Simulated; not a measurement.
# Mo4C3: a trial structure relaxed, part 2 of 4

Where does this trial cell of Mo4C3 go when cell and atoms are let free?

DFT PBE, scalar-relativistic, plane waves, PAW. Earlier steps stand in the parts before.

## (3) Rough relaxation on the coarse mesh

Contents of input.yaml:

```yaml
crystal:
  lattice:
    - [5.09476858, 0.0, 0.0]
    - [0.0, 5.09476858, 0.0]
    - [0.0, 0.0, 4.10815348]
  atoms:
    - { symbol: Mo, position: [0.24575978, 0.5, 0.5] }
    - { symbol: Mo, position: [0.75424022, 0.5, 0.5] }
    - { symbol: Mo, position: [0.5, 0.24575978, 0.5] }
    - { symbol: Mo, position: [0.5, 0.75424022, 0.5] }
    - { symbol: C, position: [0.0, 0.0, 0.5] }
    - { symbol: C, position: [0.0, 0.5, 0.0] }
    - { symbol: C, position: [0.5, 0.0, 0.0] }
basis:
  ecutwfc: 420
kpoints:
  mp_grid: { grid: [4, 4, 4] }
hamiltonian:
  xc: pbe
scf:
  occupations: { method: gaussian, width: 0.1 }
  lower_state_search: "off"
output:
  forces: true
  stress: true
  eigenvalues: true
relax:
  adjacent_minimum: "off"
  f_tol: 0.04
  max_steps: 70
  cell: { stress_tol: 0.4 }
```

Run with:

```sh
> dft run input.yaml --threads 1 --pin off --max-ram 2560MiB --backend cpu --events-out ev --progress --plain --runs-dir out
```

Log:

```text
Warning: RAYON_NUM_THREADS=1 ignored (pool sized by the plan → 1); use --threads N
Engine: dft, x86_64-unknown-linux-gnu
Pseudopotentials: kind: paw
Pseudopotential: Mo, paw, valence charge 14, recommended cutoff 420 eV (normal), Mo.paw
Pseudopotential: C, paw, valence charge 4, recommended cutoff 420 eV (normal), C.paw
Functional definition: PBE
  parameter kappa = 0.804
  parameter beta = 0.06672455060314922
  exchange = pbe_x(kappa = kappa, mu = beta*pi^2/3)
  correlation = pbe_c(beta = beta)
Crystal: 7 atoms, lattice volume = 106.634 Å³
Basis set: ecut = 420 eV, 2085 PW (Γ), exchange–correlation on 72×72×60 points (8 copies of the dense FFT grid, shifted against one another)
Bands: 41, of which v1, the nominal top of the filled ones, is band 34 counted from 1 (33 counted from 0)
Symmetry: 16 space group operations
Space group: P4/mmm (ITA 123), of the structure as read, at distance tolerance 4.7e-5 Å
k-points: 18 of 64
Non-local potential: Mo, projectors of the file, l = 0: 3, l = 1: 2, l = 2: 2, l = 3: 1
Non-local potential: C, projectors of the file, l = 0: 2, l = 1: 2, l = 2: 1
PAW form: soft (Blöchl's): semilocal exchange-correlation on the pseudo side does not see the compensation charge
PAW one-centre angular grid: Mo, 590 points (default); XC on 64 Gauss nodes
PAW one-centre angular grid: C, 110 points (default); XC on 64 Gauss nodes
Initial density: superposition of atomic densities (neutral atoms: chi_scale 0, normalization atom), corrected by the library's trained network
Initial wavefunctions: pseudopotential atomic-orbital guess
Functional: x = pbe(κ = 0.804, μ = 0.2195149727645171), c = pbe(β = 0.06672455060314922)
SCF iter   1: F=—  HF=-20542.059872 eV  |F-HF|=—  |Δ(HF+E_count)|=         —  Δρ=3.26e-2  dr2=1.14e0  ethr=1.77e-3  ⟨swp⟩=5.7  Hψ=3261  notcnv=0
preconditioner: auto → LDOS  [metal: Δε(μ)=0.017 eV  Ē_g=5.827 eV  σ=0.100 eV  W_gap=0.09  n_scr=30 (ndim 8)  ℏωp=21.6 eV  f_vac=0.041  D(μ)=7.68/eV (n_scr^D=84)  β→1.0]
SCF iter   2: F=—  HF=-20541.972433 eV  |F-HF|=—  |Δ(HF+E_count)|=   8.74e-2  Δρ=1.37e-2  dr2=2.75e-1  ethr=1.68e-3  ⟨swp⟩=2.2  Hψ=1339  notcnv=0  defer=27
SCF iter   3: F=—  HF=-20541.951372 eV  |F-HF|=—  |Δ(HF+E_count)|=   2.11e-2  Δρ=6.41e-3  dr2=4.35e-2  ethr=4.05e-4  ⟨swp⟩=2.1  Hψ=1264  notcnv=0  defer=27
SCF iter   4: F=—  HF=-20541.944394 eV  |F-HF|=—  |Δ(HF+E_count)|=   6.98e-3  Δρ=1.44e-3  dr2=2.05e-3  ethr=6.39e-5  ⟨swp⟩=2.1  Hψ=1174  notcnv=0  defer=28
SCF iter   5: F=—  HF=-20541.944432 eV  |F-HF|=—  |Δ(HF+E_count)|=   3.76e-5  Δρ=4.27e-4  dr2=7.01e-5  ethr=3.02e-6  ⟨swp⟩=2.4  Hψ=1167  notcnv=0  defer=28
SCF iter   6: F=—  HF=-20541.944562 eV  |F-HF|=—  |Δ(HF+E_count)|=   1.30e-4  Δρ=1.43e-4  dr2=8.42e-6  ethr=1.03e-7  ⟨swp⟩=2.0  Hψ=1019  notcnv=0  defer=28
SCF iter   7: F=—  HF=-20541.944572 eV  |F-HF|=—  |Δ(HF+E_count)|=   9.61e-6  Δρ=2.96e-5  dr2=3.44e-7  ethr=1.24e-8  ⟨swp⟩=2.0  Hψ=1239  notcnv=0  defer=28
SCF iter   8: F=-20541.944572 eV  HF=-20541.944572 eV  |F-HF|=1.18e-8  |Δ(HF+E_count)|=   3.14e-7  Δρ=7.91e-6  dr2=3.41e-8  ethr=1.47e-10  ⟨swp⟩=10.1  Hψ=3093  notcnv=0
SCF 1 converged in 8 iterations: F = -20541.944572 eV  dr2 = 3.41e-8
relax step   1: F+E_penalty+E_count = -20541.94457199 eV  Δ(F+E_penalty+E_count) = +0.000e0 eV  max|allowed force component| = 3.151e1 eV/Å  Δτ_max = 0.0000 Å  P = +74.088 GPa  Ω = 106.634 Å³  (8 SCF iters, dr2 threshold 1.00e-7 eV, accepted)
Crystal: 7 atoms, lattice volume = 112.584 Å³
Basis set: ecut = 420 eV, 2189 PW (Γ), exchange–correlation on 72×72×60 points (8 copies of the dense FFT grid, shifted against one another)
Initial density: handed on by an earlier stage of this run
Initial wavefunctions: those handed on with the density
SCF iter   1: F=—  HF=-20558.287890 eV  |F-HF|=—  |Δ(HF+E_count)|=         —  Δρ=6.19e-2  dr2=1.06e1  ethr=3.10e-3  ⟨swp⟩=10.2  Hψ=3252  notcnv=0
preconditioner: auto → LDOS  [metal: Δε(μ)=0.016 eV  Ē_g=5.286 eV  σ=0.100 eV  W_gap=0.09  n_scr=30 (ndim 8)  ℏωp=21.0 eV  f_vac=0.029  D(μ)=10.24/eV (n_scr^D=120)  β→1.0]
SCF iter   2: F=—  HF=-20556.750931 eV  |F-HF|=—  |Δ(HF+E_count)|=    1.54e0  Δρ=3.96e-2  dr2=1.30e0  ethr=3.10e-3  ⟨swp⟩=3.1  Hψ=1616  notcnv=0  defer=28
SCF iter   3: F=—  HF=-20556.811691 eV  |F-HF|=—  |Δ(HF+E_count)|=   6.08e-2  Δρ=1.01e-2  dr2=9.58e-2  ethr=1.91e-3  ⟨swp⟩=2.6  Hψ=1334  notcnv=0  defer=27
SCF iter   4: F=—  HF=-20556.808915 eV  |F-HF|=—  |Δ(HF+E_count)|=   2.78e-3  Δρ=4.41e-3  dr2=2.18e-2  ethr=1.41e-4  ⟨swp⟩=2.2  Hψ=1353  notcnv=0  defer=27
SCF iter   5: F=—  HF=-20556.806007 eV  |F-HF|=—  |Δ(HF+E_count)|=   2.91e-3  Δρ=9.36e-4  dr2=5.65e-4  ethr=3.21e-5  ⟨swp⟩=2.1  Hψ=1152  notcnv=0  defer=27
SCF iter   6: F=—  HF=-20556.806144 eV  |F-HF|=—  |Δ(HF+E_count)|=   1.37e-4  Δρ=2.15e-4  dr2=2.09e-5  ethr=8.32e-7  ⟨swp⟩=2.4  Hψ=1171  notcnv=0  defer=27
SCF iter   7: F=—  HF=-20556.806153 eV  |F-HF|=—  |Δ(HF+E_count)|=   9.61e-6  Δρ=6.32e-5  dr2=5.36e-6  ethr=3.08e-8  ⟨swp⟩=2.1  Hψ=1055  notcnv=0  defer=27
SCF iter   8: F=-20556.806153 eV  HF=-20556.806154 eV  |F-HF|=5.46e-8  |Δ(HF+E_count)|=   3.80e-7  Δρ=1.20e-5  dr2=1.25e-7  ethr=1.03e-9  ⟨swp⟩=10.2  Hψ=3279  notcnv=0
the search or the solves at the SCF's close seem to have found levels that the self-consistency loop had missed (the run counts 4). By its estimate they hold under 1e-12 electrons; where the run keeps them, the occupations were computed again with them
SCF 2 converged in 8 iterations: F = -20556.806153 eV  dr2 = 1.25e-7
relax step   2: F+E_penalty+E_count = -20556.80615349 eV  Δ(F+E_penalty+E_count) = -1.486e1 eV  max|allowed force component| = 2.947e0 eV/Å  Δτ_max = 0.1959 Å  P = +15.981 GPa  Ω = 112.584 Å³  energy of the carried Pulay correction = -6.865e-3 eV  (8 SCF iters, dr2 threshold 7.00e-7 eV, accepted)
Crystal: 7 atoms, lattice volume = 111.821 Å³
Basis set: ecut = 420 eV, 2157 PW (Γ), exchange–correlation on 72×72×60 points (8 copies of the dense FFT grid, shifted against one another)
iter 1 solved again at ethr=1.96e-3 eV; its pass at ethr=3.10e-3 eV (dr2=1.33e0 eV) is discarded
SCF iter   1: F=—  HF=-20559.243011 eV  |F-HF|=—  |Δ(HF+E_count)|=         —  Δρ=2.37e-2  dr2=1.33e0  ethr=1.96e-3  ⟨swp⟩=1.0  Hψ=4280  notcnv=0
preconditioner: auto → LDOS  [metal: Δε(μ)=0.054 eV  Ē_g=5.205 eV  σ=0.100 eV  W_gap=0.29  n_scr=30 (ndim 8)  ℏωp=21.1 eV  f_vac=0.028  D(μ)=4.85/eV (n_scr^D=38)  β→1.0]
SCF iter   2: F=—  HF=-20559.841545 eV  |F-HF|=—  |Δ(HF+E_count)|=   5.99e-1  Δρ=5.26e-2  dr2=6.28e0  ethr=1.96e-3  ⟨swp⟩=3.2  Hψ=1270  notcnv=0  recentre
SCF iter   3: F=—  HF=-20559.049341 eV  |F-HF|=—  |Δ(HF+E_count)|=   7.92e-1  Δρ=3.93e-3  dr2=2.90e-2  ethr=1.96e-3  ⟨swp⟩=2.6  Hψ=1320  notcnv=0  defer=17
SCF iter   4: F=—  HF=-20559.046162 eV  |F-HF|=—  |Δ(HF+E_count)|=   3.18e-3  Δρ=7.83e-4  dr2=8.09e-4  ethr=4.27e-5  ⟨swp⟩=2.0  Hψ=884  notcnv=0  defer=21
SCF iter   5: F=—  HF=-20559.046203 eV  |F-HF|=—  |Δ(HF+E_count)|=   4.06e-5  Δρ=3.13e-4  dr2=2.04e-4  ethr=1.19e-6  ⟨swp⟩=2.1  Hψ=1117  notcnv=0  defer=21
SCF iter   6: F=—  HF=-20559.046256 eV  |F-HF|=—  |Δ(HF+E_count)|=   5.35e-5  Δρ=1.48e-4  dr2=3.09e-5  ethr=3.00e-7  ⟨swp⟩=2.1  Hψ=1177  notcnv=0  defer=21
SCF iter   7: F=—  HF=-20559.046256 eV  |F-HF|=—  |Δ(HF+E_count)|=   3.17e-7  Δρ=6.48e-5  dr2=6.76e-6  ethr=4.54e-8  ⟨swp⟩=2.5  Hψ=1120  notcnv=0  defer=21
SCF iter   8: F=-20559.046256 eV  HF=-20559.046256 eV  |F-HF|=3.21e-7  |Δ(HF+E_count)|=   1.25e-7  Δρ=1.77e-5  dr2=4.70e-7  ethr=1.03e-9  ⟨swp⟩=9.2  Hψ=2921  notcnv=0
SCF 3 converged in 8 iterations: F = -20559.046256 eV  dr2 = 4.70e-7
relax step   3: F+E_penalty+E_count = -20559.04625565 eV  Δ(F+E_penalty+E_count) = -2.240e0 eV  max|allowed force component| = 1.683e0 eV/Å  Δτ_max = 0.0112 Å  P = +11.988 GPa  Ω = 111.821 Å³  energy of the carried Pulay correction = -6.006e-3 eV  (8 SCF iters, dr2 threshold 7.00e-7 eV, accepted)
[... from here on, the SCF cycles and remarks between the steps are left out ...]
relax step   4: F+E_penalty+E_count = -20561.10636465 eV  Δ(F+E_penalty+E_count) = -2.060e0 eV  max|allowed force component| = 4.008e-1 eV/Å  Δτ_max = 0.0110 Å  P = +8.285 GPa  Ω = 112.277 Å³  energy of the carried Pulay correction = -6.520e-3 eV  (7 SCF iters, dr2 threshold 7.00e-7 eV, accepted)
relax step   5: F+E_penalty+E_count = -20562.64972340 eV  Δ(F+E_penalty+E_count) = -1.543e0 eV  max|allowed force component| = 7.912e-1 eV/Å  Δτ_max = 0.0018 Å  P = +7.028 GPa  Ω = 112.760 Å³  energy of the carried Pulay correction = -7.063e-3 eV  (8 SCF iters, dr2 threshold 7.00e-7 eV, accepted)
relax step   6: F+E_penalty+E_count = -20564.13301763 eV  Δ(F+E_penalty+E_count) = -1.483e0 eV  max|allowed force component| = 3.102e-1 eV/Å  Δτ_max = 0.0451 Å  P = +1.422 GPa  Ω = 115.243 Å³  energy of the carried Pulay correction = -9.814e-3 eV  (7 SCF iters, dr2 threshold 7.00e-7 eV, accepted)
relax step   7: F+E_penalty+E_count = -20564.65053850 eV  Δ(F+E_penalty+E_count) = -5.175e-1 eV  max|allowed force component| = 4.348e-1 eV/Å  Δτ_max = 0.0076 Å  P = +7.340 GPa  Ω = 111.580 Å³  energy of the carried Pulay correction = -5.733e-3 eV  (7 SCF iters, dr2 threshold 7.00e-7 eV, accepted)
relax step   8: F+E_penalty+E_count = -20564.85851099 eV  Δ(F+E_penalty+E_count) = -2.080e-1 eV  max|allowed force component| = 4.079e-1 eV/Å  Δτ_max = 0.0062 Å  P = -2.628 GPa  Ω = 117.491 Å³  energy of the carried Pulay correction = -1.225e-2 eV  (7 SCF iters, dr2 threshold 7.00e-7 eV, accepted)
relax step   9: F+E_penalty+E_count = -20564.89206935 eV  Δ(F+E_penalty+E_count) = -3.356e-2 eV  max|allowed force component| = 1.749e-2 eV/Å  Δτ_max = 0.0129 Å  P = +0.164 GPa  Ω = 115.474 Å³  energy of the carried Pulay correction = -1.007e-2 eV  (6 SCF iters, dr2 threshold 7.00e-7 eV, accepted)
relax step  10: F+E_penalty+E_count = -20565.27354175 eV  Δ(F+E_penalty+E_count) = -3.815e-1 eV  max|allowed force component| = 1.859e-2 eV/Å  Δτ_max = 0.0000 Å  P = +3.631 GPa  Ω = 115.474 Å³  stress off target by 5.42e0 GPa  SCF on the basis re-selected at this cell (its energy is not comparable with the rows above)  (7 SCF iters)
relax step  11: F+E_penalty+E_count = -20565.36532986 eV  Δ(F+E_penalty+E_count) = -9.179e-2 eV  max|allowed force component| = 1.450e-2 eV/Å  Δτ_max = 0.0069 Å  P = +1.588 GPa  Ω = 117.257 Å³  energy of the carried Pulay correction = -1.797e-3 eV  (6 SCF iters, dr2 threshold 7.00e-7 eV, accepted)
relax step  12: F+E_penalty+E_count = -20565.36986013 eV  Δ(F+E_penalty+E_count) = -4.530e-3 eV  max|allowed force component| = 2.957e-2 eV/Å  Δτ_max = 0.0001 Å  P = -0.392 GPa  Ω = 118.779 Å³  energy of the carried Pulay correction = -3.474e-3 eV  (6 SCF iters, dr2 threshold 7.00e-7 eV, accepted)
relax step  13: F+E_penalty+E_count = -20565.37071565 eV  Δ(F+E_penalty+E_count) = -8.555e-4 eV  max|allowed force component| = 2.083e-3 eV/Å  Δτ_max = 0.0006 Å  P = -0.008 GPa  Ω = 118.463 Å³  energy of the carried Pulay correction = -3.114e-3 eV  (6 SCF iters, dr2 threshold 5.39e-7 eV, accepted)
iter 1 solved again at ethr=2.01e-7 eV; its pass at ethr=3.10e-3 eV (dr2=1.36e-4 eV) is discarded
SCF iter   1: F=—  HF=-20565.374389 eV  |F-HF|=—  |Δ(HF+E_count)|=         —  Δρ=1.75e-4  dr2=6.87e-6  ethr=2.01e-7  ⟨swp⟩=3.3  Hψ=4692  notcnv=0
preconditioner: auto → Kerker (q_TF=auto, 2.487 Å⁻¹)  [metal: Δε(μ)=0.080 eV  Ē_g=4.960 eV  σ=0.100 eV  W_gap=0.41  n_scr=30 (ndim 8)  ℏωp=20.5 eV  f_vac=0.000  D(μ)=4.63/eV (n_scr^D=38)]
SCF iter   2: F=—  HF=-20565.374562 eV  |F-HF|=—  |Δ(HF+E_count)|=   1.73e-4  Δρ=9.04e-5  dr2=1.26e-6  ethr=1.01e-8  ⟨swp⟩=2.2  Hψ=1001  notcnv=0
SCF iter   3: F=—  HF=-20565.374597 eV  |F-HF|=—  |Δ(HF+E_count)|=   3.52e-5  Δρ=9.77e-6  dr2=2.15e-8  ethr=1.86e-9  ⟨swp⟩=2.0  Hψ=1059  notcnv=0
iter 4 did not close the SCF: its close was put off for the readings that it lacked (scf_convergence_deferred on its scf_iter line)
SCF iter   4: F=-20565.374597 eV  HF=-20565.374597 eV  |F-HF|=7.13e-10  |Δ(HF+E_count)|=   2.31e-7  Δρ=1.12e-6  dr2=2.71e-9  ethr=3.16e-11  ⟨swp⟩=2.1  Hψ=1079  notcnv=0
iter 5 did not close the SCF: its close was put off for the readings that it lacked (scf_convergence_deferred on its scf_iter line)
SCF iter   5: F=-20565.374597 eV  HF=-20565.374597 eV  |F-HF|=3.27e-11  |Δ(HF+E_count)|=  7.93e-10  Δρ=3.52e-7  dr2=2.95e-10  ethr=3.99e-12  ⟨swp⟩=2.0  Hψ=958  notcnv=0
SCF iter   6: F=-20565.374597 eV  HF=-20565.374597 eV  |F-HF|=7.28e-12  |Δ(HF+E_count)|=  1.06e-10  Δρ=9.28e-8  dr2=2.02e-11  ethr=1.00e-12  ⟨swp⟩=2.2  Hψ=1958  notcnv=0
SCF 14 converged in 6 iterations: F = -20565.374597 eV  dr2 = 2.02e-11
relax step  14: F+E_penalty+E_count = -20565.37459703 eV  Δ(F+E_penalty+E_count) = -3.881e-3 eV  max|allowed force component| = 1.972e-3 eV/Å  Δτ_max = 0.0000 Å  P = -0.006 GPa  Ω = 118.463 Å³  stress off target by 5.08e-2 GPa  SCF on the basis re-selected at this cell (its energy is not comparable with the rows above)  (6 SCF iters)
basis re-selected at this cell: Δ(F+E_penalty+E_count) = -3.881e-3 eV, ΔP = +0.001 GPa vs the last step (what re-selecting the basis moved, of the pressure what is left beyond the Pulay correction that the steps carried, after the strain that the cell walked since its last selection, with what the two solves' SCF thresholds leave and, on support functions, any second-order correction that the steps lacked; it is no measure of the basis error at this ecutwfc). This SCF's stress stands 5.08e-2 GPa from its target on what of the cell is left free (relax.cell.stress_tol is 4.00e-1 GPa) and its largest allowed force component is 1.97e-3 eV/Å (relax.f_tol is 4.00e-2 eV/Å): within both
SCF converged after 6 iterations
Free energy (F): -20565.374597 eV
Harris-Foulkes:  -20565.374597 eV  (|F-HF|=7.28e-12)
Internal energy: -20565.351436 eV  (E = F + TS)
E sigma→0 (E₀):  -20565.363017 eV
Entropy (-TS):   -0.023161 eV (-3.309 meV/atom)
Fermi energy:    11.316148 eV
--- Per-component energies (eV) ---
  E_band       = -698.050824
  E_kinetic    = 2006.841352
  E_local      = -6400.498162  (includes V_loc(G=0)·N_el)
  E_nonlocal   = 658.223814
  E_hartree    = 2355.455181
  E_xc         = -867.628014
  E_vxc        = -1080.347938  (∫ρ·V_xc dr)
  E_paw        = -13100.608360  (= ΣΔE_a)
  E_vpaw       = -593.180177  (= ΣTr[D̂ρ^β])
  E_aug_tail   = 0.000215  (compensation charges beyond the density's cutoff)
  E_ewald      = -5217.137464
  E_smearing   = -0.023161  (= −TS)
  E_closure    = -0.000000  (closes the sum)
  Σ components = -20565.374597   (vs F -20565.374597, Δ=0.00e0)
--- Forces (eV/Å), atoms counted from 1 ---
  atom   1  Mo     0.00197246     0.00000000     0.00000000
  atom   2  Mo    -0.00197246     0.00000000     0.00000000
  atom   3  Mo     0.00000000     0.00197246     0.00000000
  atom   4  Mo     0.00000000    -0.00197246     0.00000000
  atom   5  C      0.00000000     0.00000000     0.00000000
  atom   6  C      0.00000000     0.00000000     0.00000000
  atom   7  C      0.00000000    -0.00000000     0.00000000
  max |Σ_I F_I| component: 4.34e-19 eV/Å
--- Stress (GPa, compression-positive) ---
        0.015783       0.000000       0.000000
        0.000000       0.015783       0.000000
        0.000000       0.000000      -0.050810
  P = ⅓ Tr σ = -0.0064 GPa (-0.064 kbar)
--- Band table (eV; the first three rows and the last of 18) ---
  k-point 0: bands = ["-49.7257", "-49.5577", "-49.5577", "-49.4905", "-24.4898", "-24.0697", "-23.9671", "-23.9671", "-23.5985", "-23.5845", "-23.4394", "-23.4394", "-23.4263", "-23.2254", "-23.2254", "-23.1337", "0.1511", "0.6804", "2.3141", "5.8518", "5.8518", "7.0892", "7.2126", "7.2126", "7.3436", "7.7293", "8.9952", "9.2391", "9.3977", "9.5004", "9.6364", "9.6364", "11.7694", "11.8857", "11.8857", "12.2002", "12.2002", "12.7824", "12.7824", "13.4380", "13.4380"]
  k-point 1: bands = ["-49.6951", "-49.5278", "-49.5278", "-49.4614", "-24.4416", "-24.0360", "-23.9300", "-23.9300", "-23.9236", "-23.7470", "-23.7470", "-23.7368", "-23.5360", "-23.1920", "-23.1920", "-23.1099", "0.5763", "0.8649", "2.7949", "5.4684", "7.1408", "7.1408", "7.1855", "7.5359", "7.5359", "8.4947", "9.4096", "9.4383", "9.4383", "9.4464", "9.9795", "10.5356", "10.5356", "11.1779", "11.3320", "11.5726", "11.5726", "11.6133", "12.6673", "12.6673", "12.8291"]
  k-point 2: bands = ["-49.6644", "-49.4978", "-49.4978", "-49.4322", "-24.3910", "-24.2366", "-24.0418", "-24.0418", "-24.0212", "-24.0020", "-23.8918", "-23.8918", "-23.5017", "-23.1600", "-23.1600", "-23.0859", "0.6569", "0.9157", "3.4257", "5.5047", "6.8924", "7.1268", "7.1268", "7.7086", "7.7086", "8.4238", "8.9165", "9.7174", "9.7174", "9.9257", "9.9536", "9.9710", "10.9375", "10.9375", "11.9579", "12.3426", "12.8066", "12.8066", "12.8648", "12.8648", "14.2919"]
  k-point 17: bands = ["-49.6160", "-49.5472", "-49.5472", "-49.3816", "-24.1540", "-24.1396", "-24.1396", "-24.1262", "-24.1262", "-24.0420", "-23.9505", "-23.9352", "-23.3308", "-23.3308", "-23.1315", "-23.0222", "0.8126", "0.8126", "3.4743", "6.4141", "6.4141", "6.4286", "6.6269", "7.7380", "8.5950", "8.8357", "9.2119", "9.2119", "9.5628", "10.0153", "10.2179", "10.2179", "10.3978", "10.4041", "11.5090", "11.5090", "12.4433", "13.6694", "13.8470", "13.8470", "13.9641"]
--- Relaxed structure (12 steps of the walk, 12 accepted, 2 SCFs on fresh bases) ---
  F+E_penalty+E_count = -20565.37459703 eV   max|allowed force component| = 1.972e-3 eV/Å   (the final SCF, on the basis selected at the relaxed cell)
  cell:  # Å, volume = 118.4630 Å³
    - [6.39159127372191, -1.6553496440101616e-33, 0.0]
    - [-1.2415122330076211e-33, 6.39159127372191, 0.0]
    - [0.0, 0.0, 2.8997781629943336]
  atoms:
    - { symbol: Mo, position: [0.21814648300101114, 0.5, 0.4999999999999999] }
    - { symbol: Mo, position: [0.7818535169989892, 0.5, 0.4999999999999999] }
    - { symbol: Mo, position: [0.5, 0.21814648300101114, 0.4999999999999999] }
    - { symbol: Mo, position: [0.5, 0.7818535169989892, 0.4999999999999999] }
    - { symbol: C, position: [1.2160397255239845e-19, -4.2561390393339684e-20, 0.4999999999999999] }
    - { symbol: C, position: [1.216039725523981e-19, 0.5, 0.0] }
    - { symbol: C, position: [0.5, -4.256139039333959e-20, 0.0] }
```

Wall time 39 s (1 thread of Intel Xeon 6975P-C (Granite Rapids), shared host); peak memory 0.44 GiB.

The steps of the relaxation:

| step | energy from step 1 (eV/cell) | largest force component (eV/Å) | pressure (GPa) | volume (Å³) |
| --- | --- | --- | --- | --- |
| 1 | 0.0000 | 31.5097 | 74.09 | 106.63 |
| 2 | -14.8616 | 2.9467 | 15.98 | 112.58 |
| 3 | -17.1017 | 1.6834 | 11.99 | 111.82 |
| 4 | -19.1618 | 0.4008 | 8.28 | 112.28 |
| 5 | -20.7052 | 0.7912 | 7.03 | 112.76 |
| 6 | -22.1884 | 0.3102 | 1.42 | 115.24 |
| 7 | -22.7060 | 0.4348 | 7.34 | 111.58 |
| 8 | -22.9139 | 0.4079 | -2.63 | 117.49 |
| 9 | -22.9475 | 0.0175 | 0.16 | 115.47 |
| 10 | -23.3290 | 0.0186 | 3.63 | 115.47 |
| 11 | -23.4208 | 0.0145 | 1.59 | 117.26 |
| 12 | -23.4253 | 0.0296 | -0.39 | 118.78 |
| 13 | -23.4261 | 0.0021 | -0.01 | 118.46 |
| 14 | -23.4300 | 0.0020 | -0.01 | 118.46 |

Step 1 is the start. Steps 10, 14 each repeat the geometry before them on a plane-wave basis chosen anew, so the energy can jump there without any move.

|  | before | after | change |
| --- | --- | --- | --- |
| a (Å) | 5.095 | 6.392 | +25.5 % |
| b (Å) | 5.095 | 6.392 | +25.5 % |
| c (Å) | 4.108 | 2.900 | -29.4 % |
| volume (Å³/atom) | 15.23 | 16.92 | +11.1 % |
| shortest distance (Å) | 1.832 | 2.012 | +9.8 % |
| space group (0.01 Å) | P4/mmm | P4/mmm | same |

The run keeps the 16 symmetry operations of the start, so it could not have lowered the symmetry.

(Part 2 of 4 ends here.)
